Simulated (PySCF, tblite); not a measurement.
# GaCl3+ (doublet): fragmentation of the cation, part 2 of 4

tblite 0.8.0 and PySCF 2.14.0. Atoms count from 0.

## 19. Single point (GaCl3+ (doublet)): PBE0-D3(BJ)/aug-cc-pVDZ

Geometry: PBE0-D3(BJ)/def2-SVP.

What the job is given:

```
{"job": {"kind": "sp", "xc": "PBE0", "basis": "aug-cc-pVDZ", "d3": "d3bj", "grid": 2}, "charge": 1, "multiplicity": 2}
Cl    -0.807893     1.773879     0.019326
Ga     0.322869    -0.103240    -0.030929
Cl     2.256169    -0.797001    -0.045717
Cl    -1.728195    -0.859250    -0.039777
```

The log of the run:

```text
final grid: 48528 points
cycle   1  E = -3304.0964795016  dE =  3.559e-01  |g| = 5.940e-01  |ddm| = 2.072e+00
cycle   2  E = -3301.8842338194  dE =  2.212e+00  |g| = 1.822e+00  |ddm| = 5.259e+00
cycle   3  E = -3304.3616749539  dE = -2.477e+00  |g| = 4.250e-01  |ddm| = 4.187e+00
cycle   4  E = -3304.4633674750  dE = -1.017e-01  |g| = 2.041e-01  |ddm| = 1.049e+00
cycle   5  E = -3304.4852130471  dE = -2.185e-02  |g| = 1.148e-01  |ddm| = 4.077e-01
cycle   6  E = -3304.4944908094  dE = -9.278e-03  |g| = 5.093e-02  |ddm| = 2.640e-01
cycle   7  E = -3304.4962634821  dE = -1.773e-03  |g| = 2.024e-02  |ddm| = 1.189e-01
cycle   8  E = -3304.4966003422  dE = -3.369e-04  |g| = 3.727e-03  |ddm| = 5.570e-02
cycle   9  E = -3304.4966094054  dE = -9.063e-06  |g| = 1.724e-03  |ddm| = 7.710e-03
cycle  10  E = -3304.4966122018  dE = -2.796e-06  |g| = 2.083e-04  |ddm| = 5.990e-03
cycle  11  E = -3304.4966122516  dE = -4.985e-08  |g| = 7.513e-05  |ddm| = 8.327e-04
cycle  12  E = -3304.4966122617  dE = -1.011e-08  |g| = 1.928e-05  |ddm| = 4.448e-04
cycle  13  E = -3304.4966122628  dE = -1.092e-09  |g| = 1.040e-05  |ddm| = 1.504e-04
converged SCF energy = -3304.4966122628
```

Run time: 6.3 s. Hardware: 1 thread of AMD EPYC 7B13, shared host.

## 20. Single point (GaCl₂+): PBE0-D3(BJ)/aug-cc-pVDZ

Geometry: PBE0-D3(BJ)/def2-SVP.

What the job is given:

```
{"job": {"kind": "sp", "xc": "PBE0", "basis": "aug-cc-pVDZ", "d3": "d3bj", "grid": 2}, "charge": 1, "multiplicity": 1}
Ga     0.259409    -0.658882    -0.019898
Cl     2.171138     0.048086    -0.005859
Cl    -1.652682    -1.364857    -0.033933
```

The log of the run:

```text
coarse grid: 20048 points
cycle   1  E = -2844.3823261874  dE =  2.194e-01  |g| = 4.704e-01  |ddm| = 3.782e+00
cycle   2  E = -2844.3030561764  dE =  7.927e-02  |g| = 7.027e-01  |ddm| = 4.477e+00
cycle   3  E = -2844.4593115200  dE = -1.563e-01  |g| = 5.617e-02  |ddm| = 2.500e+00
cycle   4  E = -2844.4600941031  dE = -7.826e-04  |g| = 8.620e-03  |ddm| = 1.854e-01
cycle   5  E = -2844.4601151383  dE = -2.104e-05  |g| = 1.544e-03  |ddm| = 2.706e-02
cycle   6  E = -2844.4601157142  dE = -5.759e-07  |g| = 3.870e-04  |ddm| = 3.603e-03
final grid: 36784 points
cycle   7  E = -2844.4600399766  dE =  9.583e-09  |g| = 4.452e-04  |ddm| = 2.513e-03
cycle   8  E = -2844.4600399200  dE =  5.655e-08  |g| = 6.152e-04  |ddm| = 2.966e-03
cycle   9  E = -2844.4600400421  dE = -1.221e-07  |g| = 4.129e-05  |ddm| = 1.801e-03
cycle  10  E = -2844.4600400426  dE = -4.547e-10  |g| = 1.636e-06  |ddm| = 9.660e-05
converged SCF energy = -2844.4600400426
```

Run time: 1.5 s. Hardware: 1 thread of AMD EPYC 7B13, shared host.

## 21. Single point (GaCl+ (doublet)): PBE0-D3(BJ)/aug-cc-pVDZ

Geometry: PBE0-D3(BJ)/def2-SVP.

What the job is given:

```
{"job": {"kind": "sp", "xc": "PBE0", "basis": "aug-cc-pVDZ", "d3": "d3bj", "grid": 2}, "charge": 1, "multiplicity": 2}
Ga     0.245407    -0.555872    -0.188106
Cl    -1.633159    -1.465326     0.105978
```

The log of the run:

```text
coarse grid: 13736 points
cycle   1  E = -2384.2685796018  dE = -3.219e-02  |g| = 2.621e-01  |ddm| = 1.861e+00
cycle   2  E = -2384.1655847917  dE =  1.030e-01  |g| = 4.790e-01  |ddm| = 2.979e+00
cycle   3  E = -2384.3297465336  dE = -1.642e-01  |g| = 4.617e-02  |ddm| = 1.563e+00
cycle   4  E = -2384.3308912746  dE = -1.145e-03  |g| = 1.201e-02  |ddm| = 1.620e-01
cycle   5  E = -2384.3310043756  dE = -1.131e-04  |g| = 2.590e-03  |ddm| = 5.279e-02
cycle   6  E = -2384.3310099238  dE = -5.548e-06  |g| = 8.865e-04  |ddm| = 1.096e-02
final grid: 25040 points
cycle   7  E = -2384.3310035544  dE = -4.667e-07  |g| = 7.714e-04  |ddm| = 4.704e-03
cycle   8  E = -2384.3310033769  dE =  1.775e-07  |g| = 9.448e-04  |ddm| = 4.326e-03
cycle   9  E = -2384.3310039978  dE = -6.209e-07  |g| = 1.606e-04  |ddm| = 2.921e-03
cycle  10  E = -2384.3310040171  dE = -1.932e-08  |g| = 3.616e-05  |ddm| = 5.136e-04
cycle  11  E = -2384.3310040212  dE = -4.127e-09  |g| = 5.744e-06  |ddm| = 4.060e-04
converged SCF energy = -2384.3310040212
```

Run time: 1.2 s. Hardware: 1 thread of AMD EPYC 7B13, shared host.

## 22. Fragmentation of the cation (GaCl₃, [Cl][Ga]([Cl])[Cl]): PBE0-D3(BJ)/aug-cc-pVDZ

This step combines the energies above: geometries from PBE0-D3(BJ)/def2-SVP, zero-point and thermal terms from GFN2-xTB.

What the job is given:

```
{"job": {"kind": "ms", "cap": 8, "geom": {"xc": "PBE0", "basis": "def2-SVP", "d3": "d3bj", "grid": 1}, "level": {"xc": "PBE0", "basis": "aug-cc-pVDZ", "d3": "d3bj"}}, "charge": 0, "multiplicity": 1}
Cl    -0.740670     1.978281    -0.014716
Ga     0.008907    -0.003592    -0.013281
Cl     2.101915    -0.341971     0.031219
Cl    -1.355920    -1.625014    -0.052521
```

Output (the driver's rows laid out field by field):

```text
fragmentation thresholds of the radical cation, PBE0-D3(BJ)/aug-cc-pVDZ // PBE0-D3(BJ)/def2-SVP

row 1
  mz                      139
  route                   bond cut
  ion                     formula Cl2Ga, charge 1, multiplicity 1, smiles [Cl][Ga]=[Cl+], kept yes, pieces 1, point_group Dinfh
  lost                    formula Cl, charge 0, multiplicity 2, smiles [Cl], kept yes, pieces 1
  threshold_ev            12.3898
  electronic_ev           12.42
  enthalpy                1197.72

row 2
  mz                      104
  route                   bond cut
  ion                     formula ClGa, charge 1, multiplicity 2, smiles [Cl+]=[Ga], kept yes, pieces 1, point_group Cinfv
  lost                    formula Cl, charge 0, multiplicity 2, smiles [Cl], kept yes, pieces 1; formula Cl, charge 0, multiplicity 2, smiles [Cl], kept yes, pieces 1
  from_mz                 139
  threshold_ev            16.0645
  electronic_ev           16.1371
  enthalpy                1554.03
```

Wall time 45 s (1 thread of AMD EPYC 7B13, shared host).

Some single points behind these values are not shown above.

Key values:

| quantity | value |
| --- | --- |
| vertical ionisation | 11.53 eV |
| adiabatic ionisation | 11.20 eV |

Thresholds above the neutral molecule, for the routes that were computed (an m/z can be reached lower by another route):

| m/z | ion | lost | route | eV |
| --- | --- | --- | --- | --- |
| 139 | [Cl][Ga]=[Cl+] | [Cl] | bond cut | 12.39 |
| 104 | [Cl+]=[Ga] | [Cl] + [Cl] | bond cut | 16.06 |

## 23. Single point (GaCl3+ (doublet)): OPBE/def2-TZVP

Geometry: PBE0-D3(BJ)/def2-SVP, that of another charge or spin state.

What the job is given:

```
{"job": {"kind": "sp", "xc": "OPBE", "basis": "def2-TZVP", "grid": 2}, "charge": 1, "multiplicity": 2}
Cl    -0.740670     1.978281    -0.014716
Ga     0.008907    -0.003592    -0.013281
Cl     2.101915    -0.341971     0.031219
Cl    -1.355920    -1.625014    -0.052521
```

The log of the run:

```text
final grid: 48528 points
cycle   1  E = -3305.7357808332  dE =  1.780e-07  |g| = 4.279e-04  |ddm| = 7.449e-04
cycle   2  E = -3305.7357283992  dE =  5.243e-05  |g| = 7.338e-03  |ddm| = 1.283e-02
cycle   3  E = -3305.7357810004  dE = -5.260e-05  |g| = 1.082e-04  |ddm| = 1.214e-02
cycle   4  E = -3305.7357810117  dE = -1.134e-08  |g| = 1.078e-05  |ddm| = 1.877e-04
cycle   5  E = -3305.7357810118  dE = -4.275e-11  |g| = 4.794e-06  |ddm| = 1.697e-05
converged SCF energy = -3305.7357810118
```

Run time: 47 s. Hardware: 1 thread of AMD EPYC 7B13, shared host.

## 24. Single point (GaCl₃): OPBE/def2-TZVP

Geometry: PBE0-D3(BJ)/def2-SVP, that of another charge or spin state.

What the job is given:

```
{"job": {"kind": "sp", "xc": "OPBE", "basis": "def2-TZVP", "grid": 2}, "charge": 0, "multiplicity": 1}
Cl    -0.807893     1.773879     0.019326
Ga     0.322869    -0.103240    -0.030929
Cl     2.256169    -0.797001    -0.045717
Cl    -1.728195    -0.859250    -0.039777
```

The log of the run:

```text
coarse grid: 26368 points
cycle   1  E = -3305.9570496297  dE = -7.549e-02  |g| = 9.152e-01  |ddm| = 2.087e+00
cycle   2  E = -3305.5037187094  dE =  4.533e-01  |g| = 1.843e+00  |ddm| = 2.026e+00
cycle   3  E = -3306.0837487423  dE = -5.800e-01  |g| = 1.855e-01  |ddm| = 1.490e+00
cycle   4  E = -3306.0912811765  dE = -7.532e-03  |g| = 8.658e-02  |ddm| = 2.343e-01
cycle   5  E = -3306.0934480001  dE = -2.167e-03  |g| = 1.174e-02  |ddm| = 7.974e-02
cycle   6  E = -3306.0934758232  dE = -2.782e-05  |g| = 3.949e-03  |ddm| = 1.270e-02
cycle   7  E = -3306.0934800950  dE = -4.272e-06  |g| = 1.579e-03  |ddm| = 5.265e-03
final grid: 48528 points
cycle   8  E = -3306.0934939209  dE =  9.606e-07  |g| = 2.525e-03  |ddm| = 4.087e-03
cycle   9  E = -3306.0934907743  dE =  3.147e-06  |g| = 4.154e-03  |ddm| = 6.346e-03
cycle  10  E = -3306.0934957112  dE = -4.937e-06  |g| = 3.052e-04  |ddm| = 4.004e-03
cycle  11  E = -3306.0934957227  dE = -1.147e-08  |g| = 3.675e-05  |ddm| = 1.694e-04
cycle  12  E = -3306.0934957229  dE = -1.901e-10  |g| = 1.039e-05  |ddm| = 3.100e-05
converged SCF energy = -3306.0934957229
```

Run time: 11 s. Hardware: 1 thread of AMD EPYC 7B13, shared host.

## 25. Single point (GaCl₃+ (doublet)): OPBE/def2-TZVP

Geometry: PBE0-D3(BJ)/def2-SVP.

What the job is given:

```
{"job": {"kind": "sp", "xc": "OPBE", "basis": "def2-TZVP", "grid": 2}, "charge": 1, "multiplicity": 2}
Cl    -0.807893     1.773879     0.019326
Ga     0.322869    -0.103240    -0.030929
Cl     2.256169    -0.797001    -0.045717
Cl    -1.728195    -0.859250    -0.039777
```

The log of the run:

```text
final grid: 48528 points
cycle   1  E = -3305.2393120506  dE =  4.546e-01  |g| = 7.241e-01  |ddm| = 1.077e+00
cycle   2  E = -3293.9268355676  dE =  1.131e+01  |g| = 4.045e+00  |ddm| = 4.482e+00
cycle   3  E = -3305.2465904755  dE = -1.132e+01  |g| = 8.800e-01  |ddm| = 4.020e+00
cycle   4  E = -3305.6691177039  dE = -4.225e-01  |g| = 3.020e-01  |ddm| = 6.088e-01
cycle   5  E = -3305.7284149326  dE = -5.930e-02  |g| = 1.241e-01  |ddm| = 2.505e-01
cycle   6  E = -3305.7366000711  dE = -8.185e-03  |g| = 5.217e-02  |ddm| = 9.168e-02
cycle   7  E = -3305.7376503582  dE = -1.050e-03  |g| = 2.485e-02  |ddm| = 4.021e-02
cycle   8  E = -3305.7379290850  dE = -2.787e-04  |g| = 1.244e-02  |ddm| = 2.629e-02
cycle   9  E = -3305.7379588080  dE = -2.972e-05  |g| = 1.086e-02  |ddm| = 2.120e-02
cycle  10  E = -3305.7380442617  dE = -8.545e-05  |g| = 1.052e-03  |ddm| = 1.166e-02
cycle  11  E = -3305.7380448375  dE = -5.757e-07  |g| = 4.053e-04  |ddm| = 1.187e-03
cycle  12  E = -3305.7380449361  dE = -9.859e-08  |g| = 9.706e-05  |ddm| = 4.617e-04
cycle  13  E = -3305.7380449412  dE = -5.123e-09  |g| = 4.207e-05  |ddm| = 1.224e-04
converged SCF energy = -3305.7380449412
```

It took 14 s on 1 thread of AMD EPYC 7B13, shared host.

## 26. Single point (GaCl2+): OPBE/def2-TZVP

Geometry: PBE0-D3(BJ)/def2-SVP.

What the job is given:

```
{"job": {"kind": "sp", "xc": "OPBE", "basis": "def2-TZVP", "grid": 2}, "charge": 1, "multiplicity": 1}
Ga     0.259409    -0.658882    -0.019898
Cl     2.171138     0.048086    -0.005859
Cl    -1.652682    -1.364857    -0.033933
```

The log of the run:

```text
coarse grid: 20048 points
cycle   1  E = -2845.4464621897  dE =  1.968e-01  |g| = 9.027e-01  |ddm| = 1.977e+00
cycle   2  E = -2844.9668575251  dE =  4.796e-01  |g| = 1.881e+00  |ddm| = 2.114e+00
cycle   3  E = -2845.5624637984  dE = -5.956e-01  |g| = 1.900e-01  |ddm| = 1.561e+00
cycle   4  E = -2845.5681870894  dE = -5.723e-03  |g| = 8.459e-02  |ddm| = 2.271e-01
cycle   5  E = -2845.5703583370  dE = -2.171e-03  |g| = 5.387e-03  |ddm| = 8.976e-02
cycle   6  E = -2845.5703627143  dE = -4.377e-06  |g| = 2.329e-03  |ddm| = 5.420e-03
final grid: 36784 points
cycle   7  E = -2845.5704312212  dE = -7.908e-08  |g| = 2.311e-03  |ddm| = 3.531e-03
cycle   8  E = -2845.5704312196  dE =  1.588e-09  |g| = 2.362e-03  |ddm| = 3.417e-03
cycle   9  E = -2845.5704323471  dE = -1.127e-06  |g| = 2.301e-04  |ddm| = 1.686e-03
cycle  10  E = -2845.5704323509  dE = -3.814e-09  |g| = 1.533e-05  |ddm| = 9.097e-05
converged SCF energy = -2845.5704323509
```

Wall time 4.8 s (1 thread of AMD EPYC 7B13, shared host).

## 27. Single point (GaCl+ (doublet)): OPBE/def2-TZVP

Geometry: PBE0-D3(BJ)/def2-SVP.

What the job is given:

```
{"job": {"kind": "sp", "xc": "OPBE", "basis": "def2-TZVP", "grid": 2}, "charge": 1, "multiplicity": 2}
Ga     0.245407    -0.555872    -0.188106
Cl    -1.633159    -1.465326     0.105978
```

The log of the run:

```text
coarse grid: 13736 points
cycle   1  E = -2385.1958843976  dE = -1.606e-02  |g| = 5.493e-01  |ddm| = 1.091e+00
cycle   2  E = -2384.0305960575  dE =  1.165e+00  |g| = 1.521e+00  |ddm| = 1.778e+00
cycle   3  E = -2385.2655774167  dE = -1.235e+00  |g| = 2.761e-01  |ddm| = 1.544e+00
cycle   4  E = -2385.2926933346  dE = -2.712e-02  |g| = 1.272e-01  |ddm| = 3.917e-01
cycle   5  E = -2385.3027372345  dE = -1.004e-02  |g| = 2.231e-02  |ddm| = 1.217e-01
cycle   6  E = -2385.3030061761  dE = -2.689e-04  |g| = 9.763e-03  |ddm| = 2.603e-02
cycle   7  E = -2385.3030594202  dE = -5.324e-05  |g| = 2.941e-03  |ddm| = 1.161e-02
cycle   8  E = -2385.3030665591  dE = -7.139e-06  |g| = 4.252e-04  |ddm| = 4.764e-03
final grid: 25040 points
cycle   9  E = -2385.3030722574  dE =  2.437e-07  |g| = 8.188e-04  |ddm| = 1.448e-03
cycle  10  E = -2385.3030701830  dE =  2.074e-06  |g| = 2.010e-03  |ddm| = 3.152e-03
cycle  11  E = -2385.3030727326  dE = -2.550e-06  |g| = 1.186e-04  |ddm| = 2.080e-03
cycle  12  E = -2385.3030727385  dE = -5.927e-09  |g| = 2.457e-05  |ddm| = 9.183e-05
converged SCF energy = -2385.3030727385
```

Run time: 3 s. Hardware: 1 thread of AMD EPYC 7B13, shared host.

## 28. Fragmentation of the cation (GaCl3, [Cl][Ga]([Cl])[Cl]): OPBE/def2-TZVP

This step combines the energies above: geometries from PBE0-D3(BJ)/def2-SVP, zero-point and thermal terms from GFN2-xTB.

What the job is given:

```
{"job": {"kind": "ms", "cap": 8, "geom": {"xc": "PBE0", "basis": "def2-SVP", "d3": "d3bj", "grid": 1}, "level": {"xc": "OPBE", "basis": "def2-TZVP"}}, "charge": 0, "multiplicity": 1}
Cl    -0.740670     1.978281    -0.014716
Ga     0.008907    -0.003592    -0.013281
Cl     2.101915    -0.341971     0.031219
Cl    -1.355920    -1.625014    -0.052521
```

Output (the driver's rows laid out field by field):

```text
fragmentation thresholds of the radical cation, OPBE/def2-TZVP // PBE0-D3(BJ)/def2-SVP

row 1
  mz                      139
  route                   bond cut
  ion                     formula Cl2Ga, charge 1, multiplicity 1, smiles [Cl][Ga]=[Cl+], kept yes, pieces 1, point_group Dinfh
  lost                    formula Cl, charge 0, multiplicity 2, smiles [Cl], kept yes, pieces 1
  threshold_ev            11.9884
  electronic_ev           12.0185
  enthalpy                1158.98

row 2
  mz                      104
  route                   bond cut
  ion                     formula ClGa, charge 1, multiplicity 2, smiles [Cl+]=[Ga], kept yes, pieces 1, point_group Cinfv
  lost                    formula Cl, charge 0, multiplicity 2, smiles [Cl], kept yes, pieces 1; formula Cl, charge 0, multiplicity 2, smiles [Cl], kept yes, pieces 1
  from_mz                 139
  threshold_ev            15.8172
  electronic_ev           15.8898
  enthalpy                1530.17
```

Wall time 89 s (1 thread of AMD EPYC 7B13, shared host).

Some single points behind these values are not shown above.

Key values:

| quantity | value |
| --- | --- |
| vertical ionisation | 10.92 eV |
| adiabatic ionisation | 10.85 eV |

Thresholds above the neutral molecule, for the routes that were computed (an m/z can be reached lower by another route):

| m/z | ion | lost | route | eV |
| --- | --- | --- | --- | --- |
| 139 | [Cl][Ga]=[Cl+] | [Cl] | bond cut | 11.99 |
| 104 | [Cl+]=[Ga] | [Cl] + [Cl] | bond cut | 15.82 |

## 29. Single point (GaCl₃+ (doublet)): PBE0-D3(BJ)/def2-TZVPP

Geometry: PBE0-D3(BJ)/def2-SVP, that of another charge or spin state.

What the job is given:

```
{"job": {"kind": "sp", "xc": "PBE0", "basis": "def2-TZVPP", "d3": "d3bj", "grid": 2}, "charge": 1, "multiplicity": 2}
Cl    -0.740670     1.978281    -0.014716
Ga     0.008907    -0.003592    -0.013281
Cl     2.101915    -0.341971     0.031219
Cl    -1.355920    -1.625014    -0.052521
```

The log of the run:

```text
final grid: 48528 points
cycle   1  E = -3304.5426147069  dE =  4.663e-09  |g| = 8.525e-05  |ddm| = 1.208e-04
converged SCF energy = -3304.5426147069
```

It took 55 s on 1 thread of AMD EPYC 7B13, shared host.

## 30. Single point (GaCl₃): PBE0-D3(BJ)/def2-TZVPP

Geometry: PBE0-D3(BJ)/def2-SVP, that of another charge or spin state.

What the job is given:

```
{"job": {"kind": "sp", "xc": "PBE0", "basis": "def2-TZVPP", "d3": "d3bj", "grid": 2}, "charge": 0, "multiplicity": 1}
Cl    -0.807893     1.773879     0.019326
Ga     0.322869    -0.103240    -0.030929
Cl     2.256169    -0.797001    -0.045717
Cl    -1.728195    -0.859250    -0.039777
```

The log of the run:

```text
coarse grid: 26368 points
cycle   1  E = -3304.7939719588  dE = -7.137e-02  |g| = 9.211e-01  |ddm| = 1.966e+00
cycle   2  E = -3304.6027732707  dE =  1.912e-01  |g| = 1.471e+00  |ddm| = 1.568e+00
cycle   3  E = -3304.9189593388  dE = -3.162e-01  |g| = 8.691e-02  |ddm| = 1.002e+00
cycle   4  E = -3304.9198298743  dE = -8.705e-04  |g| = 4.288e-02  |ddm| = 8.295e-02
cycle   5  E = -3304.9202920777  dE = -4.622e-04  |g| = 4.533e-03  |ddm| = 3.921e-02
cycle   6  E = -3304.9202969681  dE = -4.890e-06  |g| = 1.663e-03  |ddm| = 5.100e-03
final grid: 48528 points
cycle   7  E = -3304.9202608405  dE = -1.788e-07  |g| = 1.452e-03  |ddm| = 2.400e-03
cycle   8  E = -3304.9202608675  dE = -2.698e-08  |g| = 1.427e-03  |ddm| = 2.018e-03
cycle   9  E = -3304.9202611535  dE = -2.860e-07  |g| = 2.198e-04  |ddm| = 9.896e-04
cycle  10  E = -3304.9202611599  dE = -6.484e-09  |g| = 1.758e-05  |ddm| = 1.377e-04
converged SCF energy = -3304.9202611599
```

Wall time 4.7 s (1 thread of AMD EPYC 7B13, shared host).

## 31. Single point (GaCl3+ (doublet)): PBE0-D3(BJ)/def2-TZVPP

Geometry: PBE0-D3(BJ)/def2-SVP.

What the job is given:

```
{"job": {"kind": "sp", "xc": "PBE0", "basis": "def2-TZVPP", "d3": "d3bj", "grid": 2}, "charge": 1, "multiplicity": 2}
Cl    -0.807893     1.773879     0.019326
Ga     0.322869    -0.103240    -0.030929
Cl     2.256169    -0.797001    -0.045717
Cl    -1.728195    -0.859250    -0.039777
```

The log of the run:

```text
final grid: 48528 points
cycle   1  E = -3304.1520594075  dE =  3.585e-01  |g| = 6.442e-01  |ddm| = 1.011e+00
cycle   2  E = -3301.6966510364  dE =  2.455e+00  |g| = 2.044e+00  |ddm| = 2.535e+00
cycle   3  E = -3304.4216033385  dE = -2.725e+00  |g| = 4.645e-01  |ddm| = 2.118e+00
cycle   4  E = -3304.5184702201  dE = -9.687e-02  |g| = 2.437e-01  |ddm| = 3.482e-01
cycle   5  E = -3304.5423591321  dE = -2.389e-02  |g| = 1.290e-01  |ddm| = 1.393e-01
cycle   6  E = -3304.5526489532  dE = -1.029e-02  |g| = 5.764e-02  |ddm| = 9.999e-02
cycle   7  E = -3304.5545595623  dE = -1.911e-03  |g| = 2.840e-02  |ddm| = 5.799e-02
cycle   8  E = -3304.5550591214  dE = -4.996e-04  |g| = 8.896e-03  |ddm| = 2.942e-02
cycle   9  E = -3304.5550977115  dE = -3.859e-05  |g| = 3.189e-03  |ddm| = 7.347e-03
cycle  10  E = -3304.5551053055  dE = -7.594e-06  |g| = 3.441e-04  |ddm| = 3.745e-03
cycle  11  E = -3304.5551053920  dE = -8.650e-08  |g| = 1.795e-04  |ddm| = 4.836e-04
cycle  12  E = -3304.5551054089  dE = -1.688e-08  |g| = 4.086e-05  |ddm| = 1.722e-04
cycle  13  E = -3304.5551054104  dE = -1.573e-09  |g| = 1.852e-05  |ddm| = 6.493e-05
converged SCF energy = -3304.5551054104
```

It took 9 s on 1 thread of AMD EPYC 7B13, shared host.

## 32. Single point (GaCl₂+): PBE0-D3(BJ)/def2-TZVPP

Geometry: PBE0-D3(BJ)/def2-SVP.

What the job is given:

```
{"job": {"kind": "sp", "xc": "PBE0", "basis": "def2-TZVPP", "d3": "d3bj", "grid": 2}, "charge": 1, "multiplicity": 1}
Ga     0.259409    -0.658882    -0.019898
Cl     2.171138     0.048086    -0.005859
Cl    -1.652682    -1.364857    -0.033933
```

The log of the run:

```text
coarse grid: 20048 points
cycle   1  E = -2844.3922155281  dE =  2.181e-01  |g| = 9.225e-01  |ddm| = 1.867e+00
cycle   2  E = -2844.2050481047  dE =  1.872e-01  |g| = 1.481e+00  |ddm| = 1.658e+00
cycle   3  E = -2844.5115674898  dE = -3.065e-01  |g| = 1.055e-01  |ddm| = 1.039e+00
cycle   4  E = -2844.5127079351  dE = -1.140e-03  |g| = 4.200e-02  |ddm| = 1.045e-01
cycle   5  E = -2844.5131917890  dE = -4.839e-04  |g| = 7.451e-03  |ddm| = 4.961e-02
cycle   6  E = -2844.5132066241  dE = -1.484e-05  |g| = 1.637e-03  |ddm| = 6.940e-03
cycle   7  E = -2844.5132070222  dE = -3.981e-07  |g| = 1.390e-04  |ddm| = 1.130e-03
final grid: 36784 points
cycle   8  E = -2844.5132117193  dE = -5.015e-08  |g| = 1.492e-04  |ddm| = 5.490e-04
cycle   9  E = -2844.5132117202  dE = -9.136e-10  |g| = 1.561e-04  |ddm| = 1.870e-04
cycle  10  E = -2844.5132117230  dE = -2.756e-09  |g| = 2.422e-05  |ddm| = 8.129e-05
converged SCF energy = -2844.5132117230
```

Wall time 2.1 s (1 thread of AMD EPYC 7B13, shared host).

## 33. Single point (GaCl+ (doublet)): PBE0-D3(BJ)/def2-TZVPP

Geometry: PBE0-D3(BJ)/def2-SVP.

What the job is given:

```
{"job": {"kind": "sp", "xc": "PBE0", "basis": "def2-TZVPP", "d3": "d3bj", "grid": 2}, "charge": 1, "multiplicity": 2}
Ga     0.245407    -0.555872    -0.188106
Cl    -1.633159    -1.465326     0.105978
```

The log of the run:

```text
coarse grid: 13736 points
cycle   1  E = -2384.2721300935  dE = -2.461e-02  |g| = 5.664e-01  |ddm| = 1.053e+00
cycle   2  E = -2384.0729235359  dE =  1.992e-01  |g| = 9.434e-01  |ddm| = 1.196e+00
cycle   3  E = -2384.3652141227  dE = -2.923e-01  |g| = 1.241e-01  |ddm| = 7.506e-01
cycle   4  E = -2384.3711329616  dE = -5.919e-03  |g| = 3.835e-02  |ddm| = 1.473e-01
cycle   5  E = -2384.3720821044  dE = -9.491e-04  |g| = 5.437e-03  |ddm| = 4.303e-02
cycle   6  E = -2384.3720978708  dE = -1.577e-05  |g| = 2.913e-03  |ddm| = 7.762e-03
cycle   7  E = -2384.3721018729  dE = -4.002e-06  |g| = 4.039e-04  |ddm| = 2.583e-03
final grid: 25040 points
cycle   8  E = -2384.3720626419  dE = -2.459e-07  |g| = 3.289e-04  |ddm| = 9.314e-04
cycle   9  E = -2384.3720626384  dE =  3.424e-09  |g| = 4.883e-04  |ddm| = 7.931e-04
cycle  10  E = -2384.3720627249  dE = -8.643e-08  |g| = 4.930e-05  |ddm| = 3.604e-04
cycle  11  E = -2384.3720627322  dE = -7.355e-09  |g| = 1.531e-05  |ddm| = 2.346e-04
converged SCF energy = -2384.3720627322
```

It took 1.6 s on 1 thread of AMD EPYC 7B13, shared host.

(Part 2 of 4 ends here.)
